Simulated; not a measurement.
# RbYSc: a trial structure relaxed, part 3 of 3

The task: take a trial cell of RbYSc to zero force and stress.

DFT PBE, scalar-relativistic, plane waves, PAW. Earlier steps stand in the parts before.

## Step 4: Spin check on a coarse mesh

input.yaml

```yaml
crystal:
  lattice:
    - [4.7619723162, 0.0, 0.0]
    - [0.0, 4.7619723162, 0.0]
    - [0.0, 0.0, 6.0834646942]
  atoms:
    - { symbol: Rb, position: [0.0, 0.0, 0.0] }
    - { symbol: "Y", position: [0.5, 0.5, 0.5] }
    - { symbol: Sc, position: [0.5, 0.5, 0.0], spin: 1.0 }
basis:
  ecutwfc: 420
kpoints:
  mp_grid: { grid: [4, 4, 4] }
hamiltonian:
  xc: pbe
scf:
  occupations: { method: gaussian, width: 0.1 }
  lower_state_search: "off"
output:
  forces: true
  stress: true
  eigenvalues: true
  populations: true
magnetization:
  spin_polarized: true
```

Run with:

```
> dft run input.yaml --threads 1 --pin off --max-ram 2560MiB --backend cpu --events-out ev --progress --plain --runs-dir out
```

What it wrote, cut to the lines that bear on the results:

```text
[...]
SCF converged after 21 iterations
Magnetization: 0.4646 μB (15.7323 up, 15.2677 down)
Absolute magnetization: 0.4646 μB (∫|ρ↑−ρ↓|, with the PAW one-centre terms)
Spin contamination: 0.0054 ħ² per cell (⟨S²⟩ above its minimum at these occupations)
Per-site moments (μB) at R_I (Å): [(0.012475896570549403, 1.3889794531006474), (0.08112856903700712, 1.25471459317875), (0.1735064356939441, 1.25471459317875)]
[...]
  k-point 0 ↑: bands = ["-45.1872", "-38.7568", "-23.9342", "-23.9342", "-23.7029", "-22.6375", "-18.7681", "-18.7681", "-18.5792", "-6.8506", "-6.8506", "-6.6614", "1.4991", "4.3582", "4.4180", "4.8880", "4.9506", "4.9506", "5.5881", "6.0848"]
[...]
--- Löwdin populations: 3 sites ---
  site symbol       q [e]    m [muB]
     0     Rb      8.8715     0.0181
     1      Y     10.9271     0.1638
     2     Sc     10.8675     0.2541
  spilling = 0.010769 (of n_electrons = 31.000000)
```

It took 15 s on 1 thread of Arm Neoverse V1, shared host; peak memory 0.42 GiB.

By site:

| atom | moment in the atom's sphere (μB) | Löwdin electrons |
| --- | --- | --- |
| Rb1 | 0.01 | 8.87 |
| Y2 | 0.08 | 10.93 |
| Sc3 | 0.17 | 10.87 |

The Löwdin counts miss 0.33 of the 31 electrons, which the atomic orbitals do not span, so they are no charges.

The same cell is solved with trial moments on Sc. The largest site moment that stays is 0.17 μB and the cell's total 0.46 μB. The workflow keeps spin only above 0.25 μB on a site, so the next run goes without spin, although a moment survived, so a magnetic state may lie a little lower.

## Step 5: Relaxation on the finer mesh

The end of the coarse run is made exact in the group found at a tolerance of 0.06 Å and reduced to its primitive cell.

input.yaml

```yaml
crystal:
  lattice:
    - [4.7619723162, 0.0, 0.0]
    - [0.0, 4.7619723162, 0.0]
    - [0.0, 0.0, 6.0834646942]
  atoms:
    - { symbol: Rb, position: [0.0, 0.0, 0.0] }
    - { symbol: "Y", position: [0.5, 0.5, 0.5] }
    - { symbol: Sc, position: [0.5, 0.5, 0.0] }
basis:
  ecutwfc: 420
kpoints:
  mp_grid: { grid: [10, 10, 8] }
hamiltonian:
  xc: pbe
scf:
  occupations: { method: gaussian, width: 0.1 }
output:
  forces: true
  stress: true
  eigenvalues: true
relax:
  adjacent_minimum: "off"
  f_tol: 0.01
  max_steps: 80
  cell: { stress_tol: 0.05 }
```

Run with:

```
> dft run input.yaml --threads 1 --pin off --max-ram 2560MiB --backend cpu --events-out ev --progress --plain --runs-dir out
```

What it wrote, cut to the lines that bear on the results:

```text
Warning: RAYON_NUM_THREADS=1 ignored (pool sized by the plan → 1); use --threads N
[...]
[... 5 set-up lines as earlier in the session ...]
[...]
Crystal: 3 atoms, lattice volume = 137.951 Å³
[...]
  F+E_penalty+E_count = -9247.81648642 eV   max|allowed force component| = 5.325e-30 eV/Å   (the final SCF, on the basis selected at the relaxed cell)
  cell:  # Å, volume = 136.6943 Å³
    - [4.733405849261347, -6.656057189735728e-34, 0.0]
    - [-6.656057189735728e-34, 4.733405849261347, 0.0]
    - [0.0, 0.0, 6.101028044815289]
  atoms:
    - { symbol: Rb, position: [-1.2869129586156705e-36, 7.570076227151003e-38, 0.0] }
    - { symbol: Y, position: [0.5, 0.5, 0.5] }
    - { symbol: Sc, position: [0.5, 0.5, 0.0] }
```

Wall time 68 s (1 thread of Arm Neoverse V1, shared host); peak memory 0.56 GiB.

Step by step:

| step | energy from step 1 (eV/cell) | largest force component (eV/Å) | pressure (GPa) | volume (Å³) |
| --- | --- | --- | --- | --- |
| 1 | 0.0000 | 0.0000 | -0.03 | 137.95 |
| 2 | -0.0002 | 0.0000 | -0.03 | 137.74 |
| 3 | -0.0006 | 0.0000 | 0.00 | 136.69 |
| 4 | -0.0005 | 0.0000 | 0.00 | 136.69 |

Step 1 is the start. Step 4 repeats the geometry before it on a plane-wave basis chosen anew for that cell, so its energy need not be comparable with the rows above.

|  | before | after | change |
| --- | --- | --- | --- |
| a (Å) | 4.762 | 4.733 | -0.6 % |
| b (Å) | 4.762 | 4.733 | -0.6 % |
| c (Å) | 6.083 | 6.101 | +0.3 % |
| volume (Å³/atom) | 45.98 | 45.56 | -0.9 % |
| shortest distance (Å) | 3.042 | 3.051 | +0.3 % |
| space group (0.01 Å) | P4/mmm | P4/mmm | same |

Forces and stress were held to the start's 16 operations: a distortion of lower symmetry was not tested.

## Step 6: The same system, input altered

input.yaml

```yaml
crystal:
  lattice:
    - [4.7334058493, 0.0, 0.0]
    - [0.0, 4.7334058493, 0.0]
    - [0.0, 0.0, 6.1010280448]
  atoms:
    - { symbol: Rb, position: [0.0, 0.0, 0.0] }
    - { symbol: "Y", position: [0.5, 0.5, 0.5] }
    - { symbol: Sc, position: [0.5, 0.5, 0.0] }
basis:
  ecutwfc: 420
kpoints:
  mp_grid: { grid: [10, 10, 8] }
hamiltonian:
  xc: pbe
scf:
  occupations: { method: gaussian, width: 0.1 }
  max_iter: 50
output:
  forces: true
  eigenvalues: true
  stress: true
total_charge: 4
```

Run with:

```
> dft run input.yaml --threads 1 --pin off --max-ram 2560MiB --backend cpu --events-out ev --progress --plain --runs-dir out
```

What it wrote, cut to the lines that bear on the results:

```text
Warning: RAYON_NUM_THREADS=1 ignored (pool sized by the plan → 1); use --threads N
[...]
[... 5 set-up lines as earlier in the session ...]
[...]
Crystal: 3 atoms, lattice volume = 136.694 Å³
[...]
  atom   3  Sc     0.00000000    -0.00000000    -0.00000000
[...]
--- Stress (GPa, compression-positive) ---
       12.995025       0.000000       0.000000
        0.000000      12.995025      -0.000000
        0.000000      -0.000000      16.309215
  P = ⅓ Tr σ = 14.0998 GPa (140.998 kbar)
--- Band table (eV; the first three rows and the last of 105) ---
  k-point 0: bands = ["-46.4212", "-39.4424", "-25.1727", "-25.1727", "-24.7580", "-21.2767", "-19.3689", "-19.3689", "-19.1880", "-5.5615", "-5.5615", "-5.1763", "2.5950", "4.5879", "4.7638", "4.8387", "4.8387", "5.1818"]
[...]
```

Wall time 25 s (1 thread of Arm Neoverse V1, shared host); peak memory 0.51 GiB.

## Step 7: A look at that input

The run converged and reported no error. Convergence says nothing about whether the input makes sense.

Look at the input: total_charge is 4. The typed charge changes the electron count, so this is no longer the system that was meant.

The way back: delete total_charge (the default then holds).

| run | ending | energy change | pressure (GPa) | gap (eV) | force (eV/Å) | cycles | time |
| --- | --- | --- | --- | --- | --- | --- | --- |
| step 5 | converged | - | 0.0 | 0.00 | 0.00 | - | 68 s |
| altered | converged | not comparable | 14.1 | 0.00 | 0.00 | 13 | 25 s |

Total energies don't compare across a change of charge; the pressure goes from 0.0 to 14.1 GPa. A charged periodic cell is neutralised by a uniform background, so its energy and pressure also depend on the cell's size.

## Step 8: Results

What follows sums up all 3 parts. Changes of volume or cell count from the first structure of part 1.

| quantity | value |
| --- | --- |
| symmetry at the end (tolerance 0.05 Å) | space group P4/mmm (No. 123) |
| conventional cell | a = 4.733 Å, b = 4.733 Å, c = 6.101 Å, α = 90.00°, β = 90.00°, γ = 90.00° |
| volume | 45.56 Å³/atom |
| energy over the elements | +1.34 eV/atom |
| gap on the mesh | none (metal) |

The space group P4/mmm (No. 123) is kept, and the volume per atom grows by 33.1 % from the first guess. The formation energy is positive, so the separate elements lie lower. No finished test with a distortion of lower symmetry is shown, so the end may be a saddle point. Other magnetic orders were not searched.
